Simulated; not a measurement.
# C₃H₈Sn: an energy map over two coordinates

A grid of calculations on C3H8Sn, SMILES C[CH2][Sn][CH3], to see where the energy is lowest and how it rises around there.

Program: an electronic-structure code. Level of theory: RKS PBE-D4/def2-TZVP. These are calculated values, not measurements.

## Step 1: Where the work starts

12 atoms, charge 0, spin multiplicity 1.

Atoms are counted from 1 here; the program's logs count them from 0.

Bond lengths: C1–C2 1.531 Å, C1–H5 1.110 Å, C1–H6 1.113 Å, C1–H7 1.111 Å, C2–Sn3 2.246 Å, C2–H8 1.111 Å, C2–H9 1.117 Å, Sn3–C4 2.228 Å, C4–H10 1.112 Å, C4–H11 1.111 Å, C4–H12 1.107 Å. Angles: C2–C1–H5 112.1°, C2–C1–H6 112.3°, C2–C1–H7 112.0°, H5–C1–H6 106.9°, H5–C1–H7 106.9°, H6–C1–H7 106.4°, C1–C2–Sn3 117.0°, C1–C2–H8 111.4°, C1–C2–H9 110.5°, Sn3–C2–H8 108.1°, Sn3–C2–H9 103.1°, H8–C2–H9 105.9°, C2–Sn3–C4 93.6°, Sn3–C4–H10 109.0°, Sn3–C4–H11 110.4°, Sn3–C4–H12 112.5°, H10–C4–H11 107.1°, H10–C4–H12 108.4° and more.

Geometry (Å):

| atom | x (Å) | y (Å) | z (Å) |
| --- | --- | --- | --- |
| C1 | -0.7376 | 1.2617 | 0.3284 |
| C2 | -0.5258 | 0.0691 | 1.2648 |
| Sn3 | 1.3342 | -1.1518 | 0.9565 |
| C4 | 1.1105 | -1.1874 | -1.2604 |
| H5 | -0.7498 | 0.9568 | -0.7384 |
| H6 | -1.6986 | 1.7870 | 0.5254 |
| H7 | 0.0642 | 2.0238 | 0.4368 |
| H8 | -0.5623 | 0.3791 | 2.3307 |
| H9 | -1.3449 | -0.6791 | 1.1356 |
| H10 | 1.3082 | -0.1686 | -1.6606 |
| H11 | 0.0679 | -1.4507 | -1.5399 |
| H12 | 1.8110 | -1.8949 | -1.7448 |

This geometry comes from a loose relaxation at PBE in a small basis, which is not shown.

## Step 2: The minimum at this level

The input, input.yaml:

```yaml
crystal:
  periodic: [false, false, false]
  atoms:
    - { symbol: C, position_ang: [-0.737578, 1.261716, 0.328435] }
    - { symbol: C, position_ang: [-0.525799, 0.069059, 1.264774] }
    - { symbol: Sn, position_ang: [1.334175, -1.15184, 0.956452] }
    - { symbol: C, position_ang: [1.110468, -1.187405, -1.260413] }
    - { symbol: H, position_ang: [-0.749841, 0.956815, -0.738382] }
    - { symbol: H, position_ang: [-1.698552, 1.786983, 0.525367] }
    - { symbol: H, position_ang: [0.06416, 2.023807, 0.436806] }
    - { symbol: H, position_ang: [-0.562332, 0.37913, 2.330722] }
    - { symbol: H, position_ang: [-1.34485, -0.679052, 1.135576] }
    - { symbol: H, position_ang: [1.308152, -0.168559, -1.660627] }
    - { symbol: H, position_ang: [0.067857, -1.450706, -1.539899] }
    - { symbol: H, position_ang: [1.811042, -1.894948, -1.744811] }
basis:
  gaussian: { orbitals: def2-TZVP }
hamiltonian:
  xc: pbe
  dispersion: d4
output:
  forces: true
relax:
  f_tol: 0.003
  max_steps: 120
```

Run with:

```bash
$ dft run input.yaml --threads 1 --pin off --max-ram 2560MiB --backend cpu --events-out ev --progress --plain --runs-dir out
```

Output:

```text
Warning: RAYON_NUM_THREADS=1 ignored (pool sized by the plan → 1); use --threads N
The last accepted step is kept in <dir> (removed where the run ends without a failure and the disk answers)
Engine: dft, aarch64-unknown-linux-gnu
Functional definition: PBE
  parameter kappa = 0.804
  parameter beta = 0.06672455060314922
  exchange = pbe_x(kappa = kappa, mu = beta*pi^2/3)
  correlation = pbe_c(beta = beta)
1280 factors; their error is unknown
mean field evaluation 1: about -9044.6324 eV, gradient 1.0e2 eV
mean field evaluation 2: about -8915.5776 eV, gradient 2.0e2 eV
mean field evaluation 4: about -9067.2370 eV, gradient 2.7e1 eV
mean field evaluation 8: about -9068.9293 eV, gradient 2.7e-1 eV
mean field evaluation 16: about -9068.8932 eV, gradient 1.2e-3 eV
mean field -9068.89323478 eV, -333.2756792617 hartree, gradient 1.3e-5 eV, S^2 0.000000; 0 other end points of the search recorded, 0 dependent functions left out
the calculation of the forces begins
reference -9068.89328148 eV, -333.2756809776 hartree; 24, 24 occupied and 167, 167 virtual orbitals, 1280 factors
relax step   1: F+E_penalty+E_count = -9069.14680853 eV  Δ(F+E_penalty+E_count) = +0.000e0 eV  max|allowed force component| = 2.934e-1 eV/Å  Δτ_max = 0.0000 Å  (32 SCF iters, accepted)
these checks for a lower state are left out or cut short: starts, cluster_reference, orbital_swaps, neighbouring_geometries, increment
1280 factors; their error is unknown
mean field -9068.90505003 eV, -333.2761134641 hartree, gradient 1.7e-5 eV, S^2 0.000000; 0 other end points of the search recorded, 0 dependent functions left out
the calculation of the forces begins
reference -9068.90509646 eV, -333.2761151703 hartree; 24, 24 occupied and 167, 167 virtual orbitals, 1280 factors
relax step   2: F+E_penalty+E_count = -9069.15974743 eV  Δ(F+E_penalty+E_count) = -1.294e-2 eV  max|allowed force component| = 1.351e-1 eV/Å  Δτ_max = 0.0324 Å  (33 SCF iters, accepted)
these checks for a lower state are left out or cut short: starts, cluster_reference, orbital_swaps, neighbouring_geometries, increment
1280 factors; their error is unknown
mean field evaluation 32: about -9068.9057 eV, gradient 4.9e-1 eV
mean field -9068.90610268 eV, -333.2761521480 hartree, gradient 1.7e-5 eV, S^2 0.000000; 0 other end points of the search recorded, 0 dependent functions left out
the calculation of the forces begins
reference -9068.90614907 eV, -333.2761538531 hartree; 24, 24 occupied and 167, 167 virtual orbitals, 1280 factors
relax step   3: F+E_penalty+E_count = -9069.16080026 eV  Δ(F+E_penalty+E_count) = -1.053e-3 eV  max|allowed force component| = 6.575e-2 eV/Å  Δτ_max = 0.0215 Å  (33 SCF iters, accepted)
[... from here on, the SCF cycles and remarks between the steps are left out ...]
relax step   4: F+E_penalty+E_count = -9069.16171926 eV  Δ(F+E_penalty+E_count) = -9.190e-4 eV  max|allowed force component| = 1.456e-2 eV/Å  Δτ_max = 0.0144 Å  (34 SCF iters, accepted)
relax step   5: F+E_penalty+E_count = -9069.16188247 eV  Δ(F+E_penalty+E_count) = -1.632e-4 eV  max|allowed force component| = 1.580e-2 eV/Å  Δτ_max = 0.0184 Å  (33 SCF iters, accepted)
relax step   6: F+E_penalty+E_count = -9069.16196090 eV  Δ(F+E_penalty+E_count) = -7.843e-5 eV  max|allowed force component| = 1.984e-2 eV/Å  Δτ_max = 0.0127 Å  (34 SCF iters, accepted)
relax step   7: F+E_penalty+E_count = -9069.16215272 eV  Δ(F+E_penalty+E_count) = -1.918e-4 eV  max|allowed force component| = 2.530e-2 eV/Å  Δτ_max = 0.0346 Å  (31 SCF iters, accepted)
relax step   8: F+E_penalty+E_count = -9069.16233782 eV  Δ(F+E_penalty+E_count) = -1.851e-4 eV  max|allowed force component| = 3.212e-2 eV/Å  Δτ_max = 0.0268 Å  (31 SCF iters, accepted)
relax step   9: F+E_penalty+E_count = -9069.16267053 eV  Δ(F+E_penalty+E_count) = -3.327e-4 eV  max|allowed force component| = 6.066e-2 eV/Å  Δτ_max = 0.0659 Å  (32 SCF iters, accepted)
relax step  10: F+E_penalty+E_count = -9069.16297014 eV  Δ(F+E_penalty+E_count) = -2.996e-4 eV  max|allowed force component| = 5.003e-2 eV/Å  Δτ_max = 0.0133 Å  (33 SCF iters, accepted)
relax step  11: F+E_penalty+E_count = -9069.16252404 eV  Δ(F+E_penalty+E_count) = +4.461e-4 eV  max|allowed force component| = 1.084e-1 eV/Å  Δτ_max = 0.0756 Å  (30 SCF iters, rejected (line search))
relax step  12: F+E_penalty+E_count = -9069.16349357 eV  Δ(F+E_penalty+E_count) = -5.234e-4 eV  max|allowed force component| = 1.600e-2 eV/Å  Δτ_max = 0.0369 Å  (32 SCF iters, accepted)
relax step  13: F+E_penalty+E_count = -9069.16387700 eV  Δ(F+E_penalty+E_count) = -3.834e-4 eV  max|allowed force component| = 4.346e-2 eV/Å  Δτ_max = 0.0771 Å  (31 SCF iters, accepted)
relax step  14: F+E_penalty+E_count = -9069.16410273 eV  Δ(F+E_penalty+E_count) = -2.257e-4 eV  max|allowed force component| = 3.267e-2 eV/Å  Δτ_max = 0.0157 Å  (33 SCF iters, accepted)
relax step  15: F+E_penalty+E_count = -9069.16442953 eV  Δ(F+E_penalty+E_count) = -3.268e-4 eV  max|allowed force component| = 2.532e-2 eV/Å  Δτ_max = 0.0506 Å  (32 SCF iters, accepted)
relax step  16: F+E_penalty+E_count = -9069.16464695 eV  Δ(F+E_penalty+E_count) = -2.174e-4 eV  max|allowed force component| = 1.699e-2 eV/Å  Δτ_max = 0.0442 Å  (32 SCF iters, accepted)
relax step  17: F+E_penalty+E_count = -9069.16432975 eV  Δ(F+E_penalty+E_count) = +3.172e-4 eV  max|allowed force component| = 3.120e-2 eV/Å  Δτ_max = 0.0523 Å  (32 SCF iters, rejected (line search))
relax step  18: F+E_penalty+E_count = -9069.16480649 eV  Δ(F+E_penalty+E_count) = -1.595e-4 eV  max|allowed force component| = 9.577e-3 eV/Å  Δτ_max = 0.0256 Å  (33 SCF iters, accepted)
relax step  19: F+E_penalty+E_count = -9069.16486715 eV  Δ(F+E_penalty+E_count) = -6.066e-5 eV  max|allowed force component| = 2.532e-2 eV/Å  Δτ_max = 0.0461 Å  (31 SCF iters, accepted)
relax step  20: F+E_penalty+E_count = -9069.16492875 eV  Δ(F+E_penalty+E_count) = -6.159e-5 eV  max|allowed force component| = 1.047e-2 eV/Å  Δτ_max = 0.0072 Å  (34 SCF iters, accepted)
relax step  21: F+E_penalty+E_count = -9069.16494692 eV  Δ(F+E_penalty+E_count) = -1.817e-5 eV  max|allowed force component| = 1.048e-3 eV/Å  Δτ_max = 0.0031 Å  (35 SCF iters, accepted)
relax step  22: F+E_penalty+E_count = -9069.16496258 eV  Δ(F+E_penalty+E_count) = -1.566e-5 eV  max|allowed force component| = 3.891e-3 eV/Å  Δτ_max = 0.0123 Å  (34 SCF iters, accepted)
relax step  23: F+E_penalty+E_count = -9069.16497120 eV  Δ(F+E_penalty+E_count) = -8.621e-6 eV  max|allowed force component| = 9.592e-3 eV/Å  Δτ_max = 0.0182 Å  (33 SCF iters, accepted)
relax step  24: F+E_penalty+E_count = -9069.16497491 eV  Δ(F+E_penalty+E_count) = -3.711e-6 eV  max|allowed force component| = 6.220e-3 eV/Å  Δτ_max = 0.0011 Å  (34 SCF iters, accepted)
relax step  25: F+E_penalty+E_count = -9069.16497907 eV  Δ(F+E_penalty+E_count) = -4.164e-6 eV  max|allowed force component| = 1.698e-3 eV/Å  Δτ_max = 0.0068 Å  (34 SCF iters, accepted)
relax step  26: F+E_penalty+E_count = -9069.16497979 eV  Δ(F+E_penalty+E_count) = -7.220e-7 eV  max|allowed force component| = 8.855e-4 eV/Å  Δτ_max = 0.0041 Å  (36 SCF iters, accepted)
these checks for a lower state are left out or cut short: starts, cluster_reference, orbital_swaps, neighbouring_geometries, increment
1280 factors; their error is unknown
mean field -9068.91031773 eV, -333.2763070482 hartree, gradient 1.8e-5 eV, S^2 0.000000; 0 other end points of the search recorded, 0 dependent functions left out
the calculation of the forces begins
reference -9068.91036429 eV, -333.2763087593 hartree; 24, 24 occupied and 167, 167 virtual orbitals, 1280 factors
relax step  27: F+E_penalty+E_count = -9069.16498023 eV  Δ(F+E_penalty+E_count) = -4.379e-7 eV  max|allowed force component| = 5.428e-4 eV/Å  Δτ_max = 0.0030 Å  (35 SCF iters, accepted)
1280 factors; their error is unknown
mean field evaluation 224: about -9068.9103 eV, gradient 4.8e-2 eV
mean field -9068.91031773 eV, -333.2763070482 hartree, gradient 1.8e-5 eV, S^2 0.000000; 1 other end points of the search recorded, 0 dependent functions left out
the calculation of the forces begins
reference -9068.91036429 eV, -333.2763087593 hartree; 24, 24 occupied and 167, 167 virtual orbitals, 1280 factors
Total energy: -9069.16502679 eV, -333.2856674338 hartree
Atom 0 at    -0.800102     1.146722     0.255554 Å, force     0.000222    -0.000113     0.000080 eV/Å
Atom 1 at    -0.544829     0.070982     1.308146 Å, force     0.000176     0.000431    -0.000233 eV/Å
Atom 2 at     0.977285    -1.508471     0.907177 Å, force    -0.000058    -0.000040    -0.000079 eV/Å
Atom 3 at     1.182258    -1.083856    -1.254735 Å, force     0.000543     0.000080     0.000427 eV/Å
Atom 4 at    -1.108193     0.712410    -0.707008 Å, force    -0.000077     0.000087     0.000154 eV/Å
Atom 5 at    -1.592414     1.850492     0.562626 Å, force     0.000211    -0.000102    -0.000108 eV/Å
Atom 6 at     0.101552     1.746794     0.058094 Å, force    -0.000225    -0.000081    -0.000001 eV/Å
Atom 7 at    -0.273744     0.514298     2.281835 Å, force    -0.000114    -0.000066     0.000082 eV/Å
Atom 8 at    -1.466241    -0.508024     1.513536 Å, force    -0.000164    -0.000143     0.000073 eV/Å
Atom 9 at     1.469543    -0.031895    -1.409667 Å, force    -0.000107     0.000285    -0.000065 eV/Å
Atom 10 at     0.207764    -1.228162    -1.749493 Å, force    -0.000305    -0.000187    -0.000253 eV/Å
Atom 11 at     1.924024    -1.736291    -1.732065 Å, force    -0.000102    -0.000150    -0.000077 eV/Å
Dipole moment:    -0.034923     0.036785    -0.001558 e Å
```

Run time: 3.4 min. Hardware: 1 thread of Arm Neoverse V1, shared host; peak memory 0.23 GiB.

Relaxation path:

| step | energy from step 1 (eV) | largest force component (eV/Å) |
| --- | --- | --- |
| 1 | 0.0000 | 0.2934 |
| 2 | -0.0129 | 0.1351 |
| 3 | -0.0140 | 0.0658 |
| 4 | -0.0149 | 0.0146 |
| 5 | -0.0151 | 0.0158 |
| 6 | -0.0152 | 0.0198 |
| 7 | -0.0153 | 0.0253 |
| 8 | -0.0155 | 0.0321 |
| 9 | -0.0159 | 0.0607 |
| 10 | -0.0162 | 0.0500 |
| 11 | -0.0157 | 0.1084 |
| 12 | -0.0167 | 0.0160 |
| 13 | -0.0171 | 0.0435 |
| 14 | -0.0173 | 0.0327 |
| 15 | -0.0176 | 0.0253 |
| 16 | -0.0178 | 0.0170 |
| 17 | -0.0175 | 0.0312 |
| 18 | -0.0180 | 0.0096 |
| 19 | -0.0181 | 0.0253 |
| 20 | -0.0181 | 0.0105 |
| 21 | -0.0181 | 0.0010 |
| 22 | -0.0182 | 0.0039 |
| 23 | -0.0182 | 0.0096 |
| 24 | -0.0182 | 0.0062 |
| 25 | -0.0182 | 0.0017 |
| 26 | -0.0182 | 0.0009 |
| 27 | -0.0182 | 0.0005 |

Close pairs (by a distance rule), those that changed most:

| bond | before (Å) | after (Å) | change (Å) |
| --- | --- | --- | --- |
| C2–Sn3 | 2.246 | 2.230 | -0.016 |
| Sn3–C4 | 2.228 | 2.213 | -0.016 |
| C4–H10 | 1.112 | 1.101 | -0.011 |
| C1–H7 | 1.111 | 1.101 | -0.011 |
| C4–H12 | 1.107 | 1.097 | -0.010 |
| C1–H5 | 1.110 | 1.100 | -0.010 |
| C1–H6 | 1.113 | 1.103 | -0.009 |
| C2–H9 | 1.117 | 1.107 | -0.009 |

## Step 3: Plan of the scan

First coordinate, angle C2–Sn3–C4 (carried through 180): 9 values from 77.9 to 282.1 °. Second coordinate, change of the bonds Sn3–C2, Sn3–C4, all alike: 9 values from −0.244 to 0.378 Å.

Nothing else is relaxed (all other coordinates rigid). Energies count from the relaxed molecule at the same level. Points are written as (first, second).

Of the runs on the grid, 3 are shown in the steps below; the others differ only in the two coordinates.

## Step 4: The run at (103.4°, −0.011 Å)

The input, input.yaml:

```yaml
crystal:
  periodic: [false, false, false]
  atoms:
    - { symbol: C, position_ang: [-0.850407, 1.142042, 0.456935] }
    - { symbol: C, position_ang: [-0.53734, 0.021256, 1.444941] }
    - { symbol: Sn, position_ang: [0.977285, -1.508471, 0.907177] }
    - { symbol: C, position_ang: [1.27809, -1.192109, -1.250843] }
    - { symbol: H, position_ang: [-1.194417, 0.749619, -0.511431] }
    - { symbol: H, position_ang: [-1.637093, 1.819357, 0.830719] }
    - { symbol: H, position_ang: [0.034725, 1.763302, 0.250453] }
    - { symbol: H, position_ang: [-0.229928, 0.42163, 2.426411] }
    - { symbol: H, position_ang: [-1.442121, -0.579614, 1.661184] }
    - { symbol: H, position_ang: [1.586306, -0.15228, -1.44299] }
    - { symbol: H, position_ang: [0.323526, -1.348389, -1.779644] }
    - { symbol: H, position_ang: [2.030262, -1.875463, -1.664358] }
basis:
  gaussian: { orbitals: def2-TZVP }
hamiltonian:
  xc: pbe
  dispersion: d4
output:
  forces: true
```

Run with:

```bash
$ dft run input.yaml --threads 1 --pin off --max-ram 2560MiB --backend cpu --events-out ev --progress --plain --runs-dir out
```

Output:

```text
Warning: RAYON_NUM_THREADS=1 ignored (pool sized by the plan → 1); use --threads N
Engine: dft, aarch64-unknown-linux-gnu
Functional definition: PBE
  parameter kappa = 0.804
  parameter beta = 0.06672455060314922
  exchange = pbe_x(kappa = kappa, mu = beta*pi^2/3)
  correlation = pbe_c(beta = beta)
1280 factors; their error is unknown
mean field evaluation 1: about -9044.4831 eV, gradient 1.0e2 eV
mean field evaluation 2: about -8922.8094 eV, gradient 1.9e2 eV
mean field evaluation 4: about -9067.2452 eV, gradient 2.6e1 eV
mean field evaluation 8: about -9068.9111 eV, gradient 2.1e-1 eV
mean field evaluation 16: about -9068.8729 eV, gradient 1.1e-3 eV
mean field -9068.87285275 eV, -333.2749302356 hartree, gradient 1.5e-5 eV, S^2 0.000000; 0 other end points of the search recorded, 0 dependent functions left out
the calculation of the forces begins
reference -9068.87290033 eV, -333.2749319844 hartree; 24, 24 occupied and 167, 167 virtual orbitals, 1280 factors
Total energy: -9069.12064191 eV, -333.2840363196 hartree
Atom 0 at    -0.850407     1.142042     0.456935 Å, force    -0.034847     0.053888    -0.002081 eV/Å
Atom 1 at    -0.537340     0.021256     1.444941 Å, force    -0.053769     0.109229    -0.239695 eV/Å
Atom 2 at     0.977285    -1.508471     0.907177 Å, force     0.239642    -0.394036     0.382575 eV/Å
Atom 3 at     1.278090    -1.192109    -1.250843 Å, force    -0.209362     0.257913    -0.076452 eV/Å
Atom 4 at    -1.194417     0.749619    -0.511431 Å, force    -0.001345    -0.012093    -0.011027 eV/Å
Atom 5 at    -1.637093     1.819357     0.830719 Å, force    -0.004782     0.018976    -0.018262 eV/Å
Atom 6 at     0.034725     1.763302     0.250453 Å, force     0.002063    -0.002168     0.002715 eV/Å
Atom 7 at    -0.229928     0.421630     2.426411 Å, force     0.051171    -0.031670    -0.012187 eV/Å
Atom 8 at    -1.442121    -0.579614     1.661184 Å, force     0.012809    -0.017924    -0.009768 eV/Å
Atom 9 at     1.586306    -0.152280    -1.442990 Å, force    -0.000390     0.017783    -0.050975 eV/Å
Atom 10 at     0.323526    -1.348389    -1.779644 Å, force     0.000982     0.015727    -0.043041 eV/Å
Atom 11 at     2.030262    -1.875463    -1.664358 Å, force    -0.002173    -0.015624     0.078198 eV/Å
Dipole moment:    -0.058054     0.075569    -0.038798 e Å
```

Wall time 7.6 s (1 thread of Arm Neoverse V1, shared host); peak memory 0.21 GiB.

Energy on the map's scale: 4.3 kJ/mol.

## Step 5: Point (256.6°, 0.222 Å)

The input, input.yaml:

```yaml
crystal:
  periodic: [false, false, false]
  atoms:
    - { symbol: C, position_ang: [-0.100808, -0.804126, 4.123753] }
    - { symbol: C, position_ang: [0.642306, -1.860774, 3.310361] }
    - { symbol: Sn, position_ang: [0.977285, -1.508471, 0.907177] }
    - { symbol: C, position_ang: [2.639265, -3.187023, 0.317094] }
    - { symbol: H, position_ang: [-1.113292, -0.624316, 3.733094] }
    - { symbol: H, position_ang: [-0.208165, -1.093122, 5.18314] }
    - { symbol: H, position_ang: [0.421384, 0.16496, 4.108094] }
    - { symbol: H, position_ang: [1.642482, -2.064605, 3.730105] }
    - { symbol: H, position_ang: [0.118357, -2.835394, 3.355403] }
    - { symbol: H, position_ang: [3.519317, -2.706424, -0.13864] }
    - { symbol: H, position_ang: [2.217029, -3.869445, -0.438726] }
    - { symbol: H, position_ang: [2.956917, -3.773319, 1.188349] }
basis:
  gaussian: { orbitals: def2-TZVP }
hamiltonian:
  xc: pbe
  dispersion: d4
output:
  forces: true
```

Run with:

```bash
$ dft run input.yaml --threads 1 --pin off --max-ram 2560MiB --backend cpu --events-out ev --progress --plain --runs-dir out
```

Output:

```text
Warning: RAYON_NUM_THREADS=1 ignored (pool sized by the plan → 1); use --threads N
Engine: dft, aarch64-unknown-linux-gnu
Functional definition: PBE
  parameter kappa = 0.804
  parameter beta = 0.06672455060314922
  exchange = pbe_x(kappa = kappa, mu = beta*pi^2/3)
  correlation = pbe_c(beta = beta)
1280 factors; their error is unknown
mean field evaluation 1: about -9041.7409 eV, gradient 1.0e2 eV
mean field evaluation 2: about -8904.6452 eV, gradient 1.9e2 eV
mean field evaluation 4: about -9065.5509 eV, gradient 3.4e1 eV
mean field evaluation 8: about -9068.5184 eV, gradient 2.4e-1 eV
mean field evaluation 16: about -9068.4832 eV, gradient 1.2e-3 eV
mean field -9068.48319066 eV, -333.2606104181 hartree, gradient 2.8e-5 eV, S^2 0.000000; 1 other end points of the search recorded, 0 dependent functions left out
the calculation of the forces begins
reference -9068.48324195 eV, -333.2606123031 hartree; 24, 24 occupied and 167, 167 virtual orbitals, 1280 factors
Total energy: -9068.70726481 eV, -333.2688449911 hartree
Atom 0 at    -0.100808    -0.804126     4.123753 Å, force     0.054531     0.133033    -0.377217 eV/Å
Atom 1 at     0.642306    -1.860774     3.310361 Å, force     0.388697    -0.354946    -0.810865 eV/Å
Atom 2 at     0.977285    -1.508471     0.907177 Å, force     0.548465    -0.780228     0.752714 eV/Å
Atom 3 at     2.639265    -3.187023     0.317094 Å, force    -0.709802     0.573049     0.447624 eV/Å
Atom 4 at    -1.113292    -0.624316     3.733094 Å, force    -0.040344     0.006384    -0.001686 eV/Å
Atom 5 at    -0.208165    -1.093122     5.183140 Å, force     0.023375    -0.057440    -0.022427 eV/Å
Atom 6 at     0.421384     0.164960     4.108094 Å, force     0.001869     0.009571     0.013165 eV/Å
Atom 7 at     1.642482    -2.064605     3.730105 Å, force     0.022066     0.077431    -0.088293 eV/Å
Atom 8 at     0.118357    -2.835394     3.355403 Å, force    -0.008355     0.076005    -0.115442 eV/Å
Atom 9 at     3.519317    -2.706424    -0.138640 Å, force    -0.110587     0.175870     0.081567 eV/Å
Atom 10 at     2.217029    -3.869445    -0.438726 Å, force    -0.155508     0.120439     0.066283 eV/Å
Atom 11 at     2.956917    -3.773319     1.188349 Å, force    -0.014406     0.020833     0.054576 eV/Å
Dipole moment:    -0.044618     0.047880    -0.023292 e Å
```

Wall time 7.4 s (1 thread of Arm Neoverse V1, shared host); peak memory 0.21 GiB.

That is 44 kJ/mol from the zero.

(Part 1 of 2 ends here.)
